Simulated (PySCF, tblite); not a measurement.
# C₂H₇IOSi, a complex of two parts: infrared bands, NMR shifts and interaction energy, part 3 of 3

tblite 0.8.0 and PySCF 2.14.0. Atoms count from 0, parts from 1.

## 7. Interaction energy: minimum 2 of the search, PBE0-D3(BJ)/def2-SVPD

What the job is given:

```
{"job": {"kind": "inter", "xc": "PBE0", "basis": "def2-SVPD", "disp": "d3bj"}, "charge": 0, "multiplicity": 1, "parts": [{"atoms": "0-4", "charge": 0, "multiplicity": 1}, {"atoms": "5-11", "charge": 0, "multiplicity": 1}]}
Si    -0.420333     0.148620     0.048689
I      2.005309    -0.208336     0.329953
H     -0.610270     1.456919    -0.533259
H     -0.797829    -0.908284    -0.884757
H     -1.025128    -0.119640     1.340667
C      0.991898     2.581232     2.747174
C     -0.379310     2.301445     3.166033
O     -0.023279     2.336420     1.816551
H      1.747571     1.810005     2.834689
H      1.360729     3.599402     2.775330
H     -0.626181     1.323280     3.563130
H     -1.015135     3.112633     3.502539
```

Method: PBE0-D3(BJ)/def2-SVPD interaction energy, counterpoise and uncorrected, gas phase.

Standard output:

```text
part 1, own basis, geometry of the cluster
coarse grid: 21856 points
cycle   1  E = -586.9753626588  dE = -2.970e+01  |g| = 3.066e+00  |ddm| = 9.871e+00
cycle   2  E = -581.8561261443  dE =  5.119e+00  |g| = 3.583e+00  |ddm| = 5.509e+01
cycle   3  E = -587.9775337798  dE = -6.121e+00  |g| = 1.287e+00  |ddm| = 5.455e+01
cycle   4  E = -588.7925073738  dE = -8.150e-01  |g| = 2.369e-01  |ddm| = 2.826e+00
cycle   5  E = -588.8065553289  dE = -1.405e-02  |g| = 1.563e-01  |ddm| = 6.216e-01
cycle   6  E = -588.8156401156  dE = -9.085e-03  |g| = 1.829e-02  |ddm| = 2.429e-01
cycle   7  E = -588.8157807756  dE = -1.407e-04  |g| = 3.756e-03  |ddm| = 4.729e-02
cycle   8  E = -588.8157853080  dE = -4.532e-06  |g| = 9.226e-04  |ddm| = 7.748e-03
final grid: 42088 points
cycle   9  E = -588.8158163704  dE = -5.317e-08  |g| = 8.937e-04  |ddm| = 3.152e-03
cycle  10  E = -588.8158163574  dE =  1.298e-08  |g| = 9.303e-04  |ddm| = 2.942e-03
cycle  11  E = -588.8158166875  dE = -3.301e-07  |g| = 8.308e-05  |ddm| = 1.545e-03
cycle  12  E = -588.8158166902  dE = -2.674e-09  |g| = 5.023e-06  |ddm| = 1.355e-04
cycle  13  E = -588.8158166902  dE = -1.535e-11  |g| = 4.310e-07  |ddm| = 8.912e-06
converged SCF energy = -588.8158166902

part 2, own basis, geometry of the cluster
coarse grid: 5744 points
cycle   1  E = -153.4361908154  dE =  4.333e-01  |g| = 4.707e-01  |ddm| = 3.043e+00
cycle   2  E = -153.3535453208  dE =  8.265e-02  |g| = 8.126e-01  |ddm| = 1.050e+00
cycle   3  E = -153.4811794525  dE = -1.276e-01  |g| = 4.048e-02  |ddm| = 6.241e-01
cycle   4  E = -153.4814745856  dE = -2.951e-04  |g| = 1.372e-02  |ddm| = 5.069e-02
cycle   5  E = -153.4815175165  dE = -4.293e-05  |g| = 4.781e-03  |ddm| = 1.862e-02
cycle   6  E = -153.4815226111  dE = -5.095e-06  |g| = 1.705e-04  |ddm| = 4.550e-03
final grid: 55112 points
cycle   7  E = -153.5092325853  dE = -1.132e-05  |g| = 8.333e-03  |ddm| = 4.659e-02
cycle   8  E = -153.5092140367  dE =  1.855e-05  |g| = 1.302e-02  |ddm| = 1.600e-02
cycle   9  E = -153.5092460287  dE = -3.199e-05  |g| = 1.193e-03  |ddm| = 9.832e-03
cycle  10  E = -153.5092463557  dE = -3.269e-07  |g| = 6.583e-05  |ddm| = 1.078e-03
cycle  11  E = -153.5092463567  dE = -1.033e-09  |g| = 1.544e-05  |ddm| = 1.331e-04
cycle  12  E = -153.5092463568  dE = -5.662e-11  |g| = 3.421e-06  |ddm| = 2.518e-05
converged SCF energy = -153.5092463568

part 1, own basis, relaxed alone: E = -588.8169583988 (as before)

part 2, own basis, relaxed alone: E = -153.5091749728 (as before)

cluster
final grid: 97200 points
cycle   1  E = -742.3286529874  dE = -7.271e-03  |g| = 3.722e-02  |ddm| = 1.236e+00
cycle   2  E = -742.3284485641  dE =  2.044e-04  |g| = 5.104e-02  |ddm| = 1.288e-01
cycle   3  E = -742.3290507147  dE = -6.022e-04  |g| = 8.110e-03  |ddm| = 5.660e-02
cycle   4  E = -742.3290630541  dE = -1.234e-05  |g| = 2.233e-03  |ddm| = 9.499e-03
cycle   5  E = -742.3290644965  dE = -1.442e-06  |g| = 5.120e-04  |ddm| = 4.299e-03
cycle   6  E = -742.3290645707  dE = -7.416e-08  |g| = 1.440e-04  |ddm| = 1.271e-03
cycle   7  E = -742.3290645768  dE = -6.143e-09  |g| = 2.557e-05  |ddm| = 2.447e-04
cycle   8  E = -742.3290645770  dE = -1.623e-10  |g| = 7.779e-06  |ddm| = 5.039e-05
converged SCF energy = -742.3290645770

part 1 in the basis of the cluster
final grid: 97200 points
cycle   1  E = -588.8168948019  dE = -1.078e-03  |g| = 2.896e-03  |ddm| = 9.921e-01
cycle   2  E = -588.8168976918  dE = -2.890e-06  |g| = 1.302e-03  |ddm| = 4.102e-02
cycle   3  E = -588.8168981020  dE = -4.102e-07  |g| = 7.971e-04  |ddm| = 5.567e-03
cycle   4  E = -588.8168983485  dE = -2.465e-07  |g| = 9.845e-05  |ddm| = 1.493e-03
cycle   5  E = -588.8168983523  dE = -3.768e-09  |g| = 2.907e-05  |ddm| = 2.719e-04
cycle   6  E = -588.8168983525  dE = -2.292e-10  |g| = 2.796e-06  |ddm| = 6.040e-05
converged SCF energy = -588.8168983525

part 2 in the basis of the cluster
final grid: 97200 points
cycle   1  E = -153.5100139986  dE = -7.655e-04  |g| = 2.339e-03  |ddm| = 6.289e-01
cycle   2  E = -153.5100157873  dE = -1.789e-06  |g| = 1.602e-03  |ddm| = 2.653e-02
cycle   3  E = -153.5100160924  dE = -3.051e-07  |g| = 9.937e-04  |ddm| = 2.447e-03
cycle   4  E = -153.5100162709  dE = -1.784e-07  |g| = 2.075e-04  |ddm| = 9.915e-04
cycle   5  E = -153.5100162796  dE = -8.782e-09  |g| = 3.564e-05  |ddm| = 2.368e-04
cycle   6  E = -153.5100162800  dE = -3.203e-10  |g| = 2.994e-06  |ddm| = 4.567e-05
converged SCF energy = -153.5100162800

Interaction energy (kcal/mol)
  counterpoise       -3.595
  uncorrected        -4.755
  dispersion part    -2.246
  deformation         0.672
  binding            -2.923

Decomposition of the uncorrected value (kcal/mol)
  electrostatic      -8.477
  Pauli              10.787
  orbital            -4.821
  dispersion         -2.246

Charge of each part in the cluster: -0.027 0.027
```

Wall time 91 s (1 thread of Intel Xeon at 2.50GHz, shared host); peak memory 0.63 GiB.

Counterpoise interaction energy: -3.59 kcal/mol.

## 8. Comparing the runs

Energies in kcal/mol, with wall time:

```
                                           run  counterpoise  BSSE  electrostatic  Pauli  orbital  dispersion     time
                         PBE0-D3(BJ)/def2-SVPD         -4.55  1.18         -10.25  12.43    -5.43       -2.47  2.2 min
                 OLYP/6-311+G(2d,p) I:def2-SVP          4.54  0.71          -9.72  18.13    -4.59           –  2.2 min
minimum 2 of the search, PBE0-D3(BJ)/def2-SVPD         -3.59  1.16          -8.48  10.79    -4.82       -2.25     91 s
```

## 9. Results

This closing draws on all 3 parts.

| quantity | value |
| --- | --- |
| binding energy (GFN2-xTB) | -6.35 kcal/mol |
| strongest single infrared mode (GFN2-xTB) | 814 cm⁻¹ |
| ¹³C shifts against TMS (PBE0/def2-SVP+pcSseg-1) | 38.3, 38.1 ppm |
| ¹H shifts against TMS (PBE0/def2-SVP+pcSseg-1) | 4.86, 4.84, 4.81, 2.65, 2.65, 2.47, 2.44 ppm |
| ²⁹Si shifts against TMS (PBE0/def2-SVP+pcSseg-1) | -50.4 ppm |
| ¹⁷O shifts against H2O (PBE0/def2-SVP+pcSseg-1) | -4.8 ppm |
| largest proton shift on binding | H8, +0.22 ppm |
| interaction energy, counterpoise (PBE0-D3(BJ)/def2-SVPD) | -4.55 kcal/mol |
| superposition error | 1.18 kcal/mol |
| binding energy (with deformation) | -3.78 kcal/mol |
| ΔG of binding, 298 K, 1 atm (xTB thermal terms) | +6.8 kcal/mol |
| range of the interaction energy over the runs of this table | -4.55 to 4.54 kcal/mol |

What this shows: In the structure that the search hands on, at its xTB geometry, the leading contact, judged by the atoms' radii, is Si0···O7 (tetrel bond, 2.79 Å). No mode is imaginary at GFN2-xTB; the softest lies at 41 cm⁻¹. At PBE0/def2-SVP+pcSseg-1: The widest tensor belongs to O7: span 248 ppm, with a paramagnetic part of -51 ppm. On binding (GIAO PBE0/pcSseg-1 I:def2-SVP NMR shielding, core potentials from Rb on, gas phase), H8 moves most among the protons, 0.22 ppm downfield. Of the attraction, electrostatic 56 %, orbital 30 %, dispersion 14 %; Pauli repulsion takes back 12.43 kcal/mol. The terms sum to the uncorrected energy, so the orbital term holds the superposition error. With harmonic xTB thermal terms the free energy of binding in the gas phase is about +6.8 kcal/mol; soft modes make that rough. The geometry is that of tight binding, not a minimum at this level, so the binding values are rough. A part with a negative deformation was relaxed at another level. The interaction energy runs from -4.55 (PBE0-D3(BJ)/def2-SVPD) to 4.54 kcal/mol (OLYP/6-311+G(2d,p) I:def2-SVP). Some runs hold a dispersion term and some don't. Outside the core-level steps, atoms from Rb on carry core potentials, lighter ones are non-relativistic, and spin-orbit coupling is left out. Spin-orbit coupling is left out, which matters for shieldings and couplings at and beside the heavy atoms.
